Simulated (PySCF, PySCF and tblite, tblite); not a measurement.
**C4H13FOSi2: conformers and averaged spectra**

Which conformers does C4H13FOSi2 (`CO[Si@H](C)[Si](C)(C)F`) populate, and what do their averaged NMR parameters look like?

Programs: PySCF 2.14.0 with density-fitted response routines of our own, and tblite 0.8.0. All values are computed, except where a source is named. Atoms count from 0 throughout.

## 1. The molecule as given

21 atoms, charge 0, multiplicity 1; geometry from: MMFF94s geometry.

Bonds of the start (Å): C0–H10 1.09, C0–H8 1.10, C0–H9 1.09, C0–O1 1.41, C3–H12 1.08, C3–H13 1.09, C3–H14 1.10, C5–H15 1.08, C5–H16 1.10, C5–H17 1.09, C6–H18 1.09, C6–H19 1.08, C6–H20 1.10, O1–Si2 1.69, Si2–C3 1.86, Si2–H11 1.49, Si2–Si4 2.33, Si4–C5 1.86, Si4–C6 1.85, Si4–F7 1.61.

## 2. GFN2-xTB relaxation, conformer 1

The job: settings as JSON, then the geometry in Å.

```
{"job": {"xc": "GFN2-xTB", "basis": "xTB", "kind": "relax"}, "charge": 0, "multiplicity": 1}
C     -2.754300    -1.230000    -0.562300
O     -1.471500    -0.657800    -0.701200
Si    -0.663500    -0.161600     0.693000
C     -1.350800     1.434400     1.356800
Si     1.590600     0.157100     0.216600
C      1.746800     1.469000    -1.088300
C      2.328700    -1.449800    -0.321700
F      2.372400     0.664700     1.529000
H     -3.464900    -0.508600    -0.135900
H     -3.121200    -1.499300    -1.556400
H     -2.742400    -2.140000     0.045400
H     -0.815600    -1.233600     1.711300
H     -1.279900     2.238700     0.643700
H     -2.401900     1.317500     1.628700
H     -0.816300     1.746400     2.269000
H      1.236800     1.185100    -1.997500
H      2.804200     1.651800    -1.328800
H      1.325000     2.413800    -0.746800
H      3.392500    -1.337400    -0.537800
H      1.844100    -1.839900    -1.210600
H      2.232200    -2.203400     0.471500
```

The run is started by

```sh
OMP_NUM_THREADS=1 python ens_run.py task.json out
```

This one command runs the whole study; its stages follow in the order run.

The log of the run:

```text
step      E/eV     max force
  0    -748.98176    1.740
  1    -749.09606    0.751
  2    -749.12252    0.368
  3    -749.13660    0.437
  4    -749.15471    0.422
  5    -749.17203    0.369
  6    -749.19136    0.377
  7    -749.20846    0.317
  8    -749.22234    0.259
  9    -749.23287    0.191
 10    -749.24096    0.208
 11    -749.24769    0.191
 12    -749.25437    0.231
 13    -749.26154    0.207
 14    -749.26875    0.164
 15    -749.27498    0.178
 16    -749.27968    0.150
 17    -749.28329    0.122
 18    -749.28633    0.114
 19    -749.28888    0.103
 20    -749.29097    0.117
 21    -749.29271    0.111
 22    -749.29417    0.081
 23    -749.29546    0.091
 24    -749.29667    0.084
 25    -749.29787    0.099
 26    -749.29899    0.078
 27    -749.29992    0.076
 28    -749.30071    0.083
 29    -749.30144    0.077
 30    -749.30216    0.080
 31    -749.30286    0.064
 32    -749.30350    0.089
 33    -749.30414    0.093
 34    -749.30480    0.071
 35    -749.30539    0.048
 36    -749.30586    0.054
 37    -749.30627    0.062
 38    -749.30665    0.054
 39    -749.30701    0.045
 40    -749.30735    0.042
 41    -749.30769    0.054
 42    -749.30812    0.075
 43    -749.30866    0.079
 44    -749.30920    0.058
 45    -749.30964    0.050
 46    -749.30996    0.038
 47    -749.30996    0.038
 48    -749.31011    0.033
 49    -749.31048    0.034
 50    -749.31058    0.035
 51    -749.31085    0.024
 52    -749.31099    0.023
 53    -749.31113    0.031
 54    -749.31124    0.031
 55    -749.31133    0.020
 56    -749.31142    0.018
 57    -749.31151    0.035
 58    -749.31164    0.050
 59    -749.31178    0.049
 60    -749.31192    0.031
 61    -749.31205    0.026
 62    -749.31218    0.031
 63    -749.31231    0.038
 64    -749.31244    0.028
 65    -749.31255    0.023
 66    -749.31266    0.026
 67    -749.31280    0.030
 68    -749.31295    0.031
 69    -749.31310    0.035
 70    -749.31326    0.032
 71    -749.31340    0.032
 72    -749.31352    0.030
 73    -749.31362    0.024
 74    -749.31373    0.029
 75    -749.31385    0.028
 76    -749.31398    0.029
 77    -749.31410    0.026
 78    -749.31421    0.022
 79    -749.31431    0.033
 80    -749.31439    0.028
 81    -749.31446    0.016
 82    -749.31452    0.020
 83    -749.31459    0.025
 84    -749.31466    0.031
 85    -749.31473    0.022
 86    -749.31479    0.024
 87    -749.31485    0.033
 88    -749.31492    0.035
 89    -749.31498    0.026
 90    -749.31504    0.016
 91    -749.31508    0.019
 92    -749.31514    0.027
 93    -749.31522    0.030
 94    -749.31529    0.022
 95    -749.31534    0.023
 96    -749.31539    0.019
 97    -749.31544    0.026
 98    -749.31551    0.026
 99    -749.31555    0.016
100    -749.31558    0.013
101    -749.31560    0.009
102    -749.31561    0.012
103    -749.31562    0.010
104    -749.31563    0.009
105    -749.31565    0.008
106    -749.31567    0.014
107    -749.31570    0.018
108    -749.31574    0.017
109    -749.31578    0.013
110    -749.31582    0.013
111    -749.31585    0.015
112    -749.31588    0.013
113    -749.31590    0.010
114    -749.31592    0.010
115    -749.31595    0.014
116    -749.31597    0.017
117    -749.31599    0.013
118    -749.31601    0.008
119    -749.31601    0.006
120    -749.31602    0.009
121    -749.31604    0.012
122    -749.31605    0.009
123    -749.31606    0.006
124    -749.31607    0.007
125    -749.31608    0.009
126    -749.31610    0.014
127    -749.31612    0.012
128    -749.31614    0.009
129    -749.31616    0.008
130    -749.31617    0.008
131    -749.31618    0.009
132    -749.31620    0.008
133    -749.31621    0.007
134    -749.31622    0.007
135    -749.31623    0.007
136    -749.31624    0.006
137    -749.31624    0.005
138    -749.31625    0.004
139    -749.31625    0.004
```

It took 1.3 s on 1 thread of Arm Neoverse V1, shared host.

The energy fell by 0.334 eV, and the atoms moved 0.23 Å (root mean square).

**GFN2-xTB relaxation, conformer 2**

The job: settings as JSON, then the geometry in Å.

```
{"job": {"xc": "GFN2-xTB", "basis": "xTB", "kind": "relax"}, "charge": 0, "multiplicity": 1}
C     -2.337400    -2.007500     0.426500
O     -1.873900    -1.083600    -0.557800
Si    -1.099600     0.304000    -0.031700
C     -1.068900     1.619100    -1.359900
Si     1.105500    -0.143700     0.592700
C      1.873900     1.413500     1.214300
C      2.005200    -0.839500    -0.874400
F      1.136700    -1.227700     1.769600
H     -1.520100    -2.415300     1.028800
H     -3.100200    -1.539900     1.080900
H     -2.828000    -2.839600    -0.098100
H     -1.847700     0.830500     1.146800
H     -0.529200     1.269500    -2.226700
H     -2.078100     1.874800    -1.669900
H     -0.588100     2.534500    -0.990900
H      1.332000     1.808800     2.093400
H      1.896800     2.197000     0.452000
H      2.911300     1.232100     1.530600
H      2.022000    -0.134200    -1.701500
H      1.540000    -1.765100    -1.215700
H      3.039000    -1.070600    -0.609400
```

The log of the run:

```text
step      E/eV     max force
  0    -748.97105    1.951
  1    -749.09563    0.780
  2    -749.13102    0.346
  3    -749.14464    0.304
  4    -749.15844    0.318
  5    -749.16960    0.333
  6    -749.18152    0.277
  7    -749.19080    0.213
  8    -749.19761    0.186
  9    -749.20269    0.152
 10    -749.20731    0.151
 11    -749.21182    0.157
 12    -749.21669    0.190
 13    -749.22222    0.207
 14    -749.22840    0.189
 15    -749.23483    0.236
 16    -749.24070    0.222
 17    -749.24543    0.179
 18    -749.24950    0.152
 19    -749.25328    0.160
 20    -749.25653    0.160
 21    -749.25927    0.123
 22    -749.26182    0.113
 23    -749.26462    0.163
 24    -749.26803    0.203
 25    -749.27153    0.170
 26    -749.27404    0.116
 27    -749.27563    0.078
 28    -749.27689    0.096
 29    -749.27812    0.106
 30    -749.27937    0.086
 31    -749.28045    0.070
 32    -749.28132    0.058
 33    -749.28218    0.074
 34    -749.28310    0.079
 35    -749.28394    0.074
 36    -749.28462    0.060
 37    -749.28521    0.061
 38    -749.28579    0.057
 39    -749.28630    0.056
 40    -749.28665    0.037
 41    -749.28665    0.037
 42    -749.28681    0.035
 43    -749.28731    0.032
 44    -749.28749    0.036
 45    -749.28783    0.032
 46    -749.28810    0.046
 47    -749.28848    0.060
 48    -749.28883    0.051
 49    -749.28917    0.039
 50    -749.28948    0.042
 51    -749.28980    0.046
 52    -749.29014    0.046
 53    -749.29048    0.041
 54    -749.29080    0.035
 55    -749.29113    0.040
 56    -749.29152    0.050
 57    -749.29201    0.058
 58    -749.29254    0.052
 59    -749.29302    0.060
 60    -749.29342    0.055
 61    -749.29380    0.046
 62    -749.29424    0.048
 63    -749.29471    0.052
 64    -749.29517    0.062
 65    -749.29559    0.051
 66    -749.29598    0.044
 67    -749.29637    0.047
 68    -749.29671    0.033
 69    -749.29693    0.028
 70    -749.29706    0.025
 71    -749.29715    0.027
 72    -749.29723    0.023
 73    -749.29732    0.023
 74    -749.29743    0.027
 75    -749.29758    0.034
 76    -749.29776    0.039
 77    -749.29793    0.032
 78    -749.29807    0.031
 79    -749.29818    0.035
 80    -749.29830    0.042
 81    -749.29846    0.044
 82    -749.29871    0.054
 83    -749.29904    0.061
 84    -749.29930    0.040
 85    -749.29941    0.022
 86    -749.29947    0.025
 87    -749.29955    0.028
 88    -749.29965    0.035
 89    -749.29976    0.028
 90    -749.29984    0.022
 91    -749.29988    0.018
 92    -749.29991    0.012
 93    -749.29994    0.012
 94    -749.29997    0.013
 95    -749.29999    0.012
 96    -749.30000    0.010
 97    -749.30002    0.010
 98    -749.30004    0.011
 99    -749.30006    0.015
100    -749.30009    0.013
101    -749.30010    0.009
102    -749.30011    0.008
103    -749.30013    0.008
104    -749.30014    0.006
105    -749.30015    0.007
106    -749.30015    0.007
107    -749.30016    0.009
108    -749.30018    0.009
109    -749.30020    0.011
110    -749.30021    0.010
111    -749.30023    0.008
112    -749.30024    0.009
113    -749.30026    0.009
114    -749.30027    0.012
115    -749.30029    0.012
116    -749.30030    0.007
117    -749.30031    0.006
118    -749.30032    0.009
119    -749.30034    0.014
120    -749.30037    0.018
121    -749.30041    0.015
122    -749.30044    0.012
123    -749.30046    0.011
124    -749.30048    0.011
125    -749.30049    0.011
126    -749.30050    0.006
127    -749.30051    0.005
128    -749.30052    0.006
129    -749.30052    0.007
130    -749.30053    0.007
131    -749.30054    0.006
132    -749.30055    0.007
133    -749.30055    0.006
134    -749.30055    0.004
```

Wall time 1.2 s (1 thread of Arm Neoverse V1, shared host).

Relaxing gained 0.330 eV and moved the atoms by 0.29 Å on average (rms).

## 3. GFN2-xTB relaxation, conformer 3

The job: settings as JSON, then the geometry in Å.

```
{"job": {"xc": "GFN2-xTB", "basis": "xTB", "kind": "relax"}, "charge": 0, "multiplicity": 1}
C     -2.286500    -1.242600    -0.454000
O     -1.767200    -0.553000     0.661800
Si    -0.861900     0.834000     0.456600
C     -1.280400     1.773800    -1.104300
Si     1.411600     0.317500     0.420600
C      1.711900    -0.910900    -0.938300
C      1.921500    -0.306600     2.070800
F      2.274400     1.643400     0.089300
H     -1.502900    -1.530200    -1.157800
H     -2.783000    -2.155800    -0.093000
H     -3.057200    -0.634100    -0.959700
H     -1.131300     1.714800     1.623400
H     -2.343200     2.045200    -1.106300
H     -0.691400     2.688200    -1.173500
H     -1.078600     1.177400    -1.987700
H      1.168400    -1.840900    -0.745800
H      2.781700    -1.155000    -1.000800
H      1.404200    -0.525100    -1.909500
H      2.986500    -0.553100     2.095800
H      1.373800    -1.213300     2.352200
H      1.740700     0.443100     2.859600
```

The log of the run:

```text
step      E/eV     max force
  0    -748.92428    1.843
  1    -749.03925    0.673
  2    -749.06557    0.389
  3    -749.08150    0.411
  4    -749.10036    0.488
  5    -749.12149    0.469
  6    -749.14341    0.406
  7    -749.16010    0.295
  8    -749.17082    0.229
  9    -749.17672    0.182
 10    -749.18079    0.149
 11    -749.18443    0.119
 12    -749.18773    0.155
 13    -749.19105    0.135
 14    -749.19407    0.110
 15    -749.19644    0.098
 16    -749.19830    0.112
 17    -749.20001    0.102
 18    -749.20183    0.092
 19    -749.20392    0.112
 20    -749.20628    0.139
 21    -749.20887    0.138
 22    -749.21154    0.106
 23    -749.21397    0.097
 24    -749.21604    0.126
 25    -749.21789    0.110
 26    -749.21943    0.079
 27    -749.22065    0.073
 28    -749.22172    0.101
 29    -749.22278    0.103
 30    -749.22379    0.081
 31    -749.22464    0.072
 32    -749.22534    0.074
 33    -749.22607    0.103
 34    -749.22688    0.092
 35    -749.22768    0.075
 36    -749.22833    0.069
 37    -749.22891    0.075
 38    -749.22953    0.091
 39    -749.23015    0.071
 40    -749.23063    0.045
 41    -749.23097    0.032
 42    -749.23097    0.032
 43    -749.23114    0.030
 44    -749.23179    0.039
 45    -749.23194    0.038
 46    -749.23240    0.033
 47    -749.23262    0.040
 48    -749.23295    0.046
 49    -749.23324    0.043
 50    -749.23352    0.034
 51    -749.23378    0.036
 52    -749.23409    0.043
 53    -749.23442    0.055
 54    -749.23473    0.042
 55    -749.23496    0.028
 56    -749.23517    0.037
 57    -749.23540    0.044
 58    -749.23566    0.050
 59    -749.23592    0.039
 60    -749.23620    0.043
 61    -749.23652    0.042
 62    -749.23688    0.048
 63    -749.23727    0.048
 64    -749.23765    0.043
 65    -749.23798    0.038
 66    -749.23825    0.042
 67    -749.23850    0.037
 68    -749.23879    0.044
 69    -749.23912    0.052
 70    -749.23945    0.040
 71    -749.23974    0.042
 72    -749.24000    0.039
 73    -749.24030    0.051
 74    -749.24068    0.048
 75    -749.24116    0.045
 76    -749.24168    0.059
 77    -749.24222    0.062
 78    -749.24275    0.071
 79    -749.24316    0.046
 80    -749.24340    0.034
 81    -749.24356    0.039
 82    -749.24378    0.062
 83    -749.24407    0.056
 84    -749.24461    0.032
 85    -749.24471    0.023
 86    -749.24485    0.027
 87    -749.24496    0.026
 88    -749.24508    0.028
 89    -749.24517    0.025
 90    -749.24525    0.022
 91    -749.24534    0.030
 92    -749.24547    0.032
 93    -749.24560    0.035
 94    -749.24571    0.021
 95    -749.24578    0.021
 96    -749.24585    0.025
 97    -749.24596    0.029
 98    -749.24608    0.032
 99    -749.24618    0.025
100    -749.24630    0.029
101    -749.24645    0.038
102    -749.24664    0.035
103    -749.24681    0.030
104    -749.24692    0.028
105    -749.24702    0.019
106    -749.24714    0.026
107    -749.24728    0.025
108    -749.24738    0.023
109    -749.24745    0.022
110    -749.24752    0.019
111    -749.24760    0.023
112    -749.24766    0.019
113    -749.24770    0.014
114    -749.24773    0.014
115    -749.24777    0.013
116    -749.24781    0.018
117    -749.24785    0.016
118    -749.24789    0.016
119    -749.24793    0.015
120    -749.24798    0.022
121    -749.24806    0.027
122    -749.24812    0.022
123    -749.24817    0.016
124    -749.24821    0.016
125    -749.24825    0.017
126    -749.24833    0.024
127    -749.24841    0.023
128    -749.24850    0.020
129    -749.24857    0.020
130    -749.24863    0.016
131    -749.24867    0.012
132    -749.24870    0.009
133    -749.24873    0.012
134    -749.24874    0.012
135    -749.24876    0.010
136    -749.24879    0.009
137    -749.24881    0.011
138    -749.24884    0.013
139    -749.24887    0.014
140    -749.24889    0.014
141    -749.24891    0.011
142    -749.24893    0.008
143    -749.24894    0.007
144    -749.24895    0.006
145    -749.24896    0.007
146    -749.24897    0.008
147    -749.24899    0.009
148    -749.24901    0.011
149    -749.24904    0.012
150    -749.24908    0.015
151    -749.24912    0.014
152    -749.24915    0.015
153    -749.24918    0.013
154    -749.24921    0.011
155    -749.24923    0.010
156    -749.24925    0.010
157    -749.24927    0.011
158    -749.24928    0.007
159    -749.24930    0.008
160    -749.24931    0.011
161    -749.24933    0.013
162    -749.24936    0.014
163    -749.24938    0.009
164    -749.24939    0.010
165    -749.24941    0.012
166    -749.24944    0.013
167    -749.24946    0.012
168    -749.24947    0.009
169    -749.24949    0.009
170    -749.24951    0.011
171    -749.24954    0.018
172    -749.24957    0.019
173    -749.24960    0.013
174    -749.24962    0.012
175    -749.24965    0.013
176    -749.24967    0.015
177    -749.24970    0.016
178    -749.24973    0.011
179    -749.24975    0.009
180    -749.24977    0.009
181    -749.24979    0.009
182    -749.24980    0.008
183    -749.24981    0.006
184    -749.24982    0.006
185    -749.24983    0.009
186    -749.24984    0.009
187    -749.24985    0.006
188    -749.24986    0.007
189    -749.24986    0.006
190    -749.24987    0.006
191    -749.24987    0.006
192    -749.24988    0.008
193    -749.24990    0.008
194    -749.24992    0.011
195    -749.24993    0.012
196    -749.24995    0.010
197    -749.24997    0.012
198    -749.24999    0.014
199    -749.25003    0.015
200    -749.25007    0.018
201    -749.25014    0.022
202    -749.25025    0.034
203    -749.25040    0.041
204    -749.25057    0.035
205    -749.25072    0.034
206    -749.25082    0.025
207    -749.25091    0.031
208    -749.25102    0.034
209    -749.25116    0.027
210    -749.25136    0.034
211    -749.25147    0.033
212    -749.25168    0.038
213    -749.25201    0.061
214    -749.25220    0.049
215    -749.25236    0.037
216    -749.25247    0.042
217    -749.25259    0.027
218    -749.25277    0.023
219    -749.25290    0.026
220    -749.25296    0.025
221    -749.25303    0.020
222    -749.25313    0.020
223    -749.25326    0.019
224    -749.25330    0.018
225    -749.25337    0.017
226    -749.25343    0.026
227    -749.25350    0.024
228    -749.25358    0.021
229    -749.25364    0.018
230    -749.25368    0.016
231    -749.25374    0.022
232    -749.25380    0.022
233    -749.25386    0.020
234    -749.25392    0.017
235    -749.25397    0.018
236    -749.25403    0.025
237    -749.25412    0.027
238    -749.25424    0.031
239    -749.25438    0.026
240    -749.25452    0.023
241    -749.25462    0.025
242    -749.25474    0.024
243    -749.25486    0.020
244    -749.25501    0.021
245    -749.25513    0.026
246    -749.25525    0.029
247    -749.25534    0.022
248    -749.25544    0.019
249    -749.25552    0.016
250    -749.25557    0.016
251    -749.25562    0.014
252    -749.25567    0.015
253    -749.25572    0.015
254    -749.25578    0.017
255    -749.25583    0.017
256    -749.25587    0.015
257    -749.25592    0.012
258    -749.25595    0.009
259    -749.25597    0.008
260    -749.25598    0.007
261    -749.25600    0.006
262    -749.25601    0.008
263    -749.25602    0.010
264    -749.25604    0.009
265    -749.25606    0.011
266    -749.25608    0.010
267    -749.25609    0.009
268    -749.25611    0.010
269    -749.25613    0.008
270    -749.25614    0.008
271    -749.25615    0.006
272    -749.25616    0.005
273    -749.25616    0.005
274    -749.25617    0.005
275    -749.25617    0.005
276    -749.25618    0.006
277    -749.25619    0.006
278    -749.25620    0.006
279    -749.25620    0.006
280    -749.25621    0.005
281    -749.25621    0.007
282    -749.25622    0.007
283    -749.25622    0.006
284    -749.25623    0.005
285    -749.25624    0.006
286    -749.25624    0.009
287    -749.25625    0.010
288    -749.25626    0.009
289    -749.25627    0.006
290    -749.25628    0.006
291    -749.25629    0.005
292    -749.25629    0.006
293    -749.25630    0.005
294    -749.25630    0.005
295    -749.25630    0.004
```

It took 2.6 s on 1 thread of Arm Neoverse V1, shared host.

Relaxing gained 0.332 eV and moved the atoms by 0.63 Å on average (rms).

(Continued in part 2 of 4.)
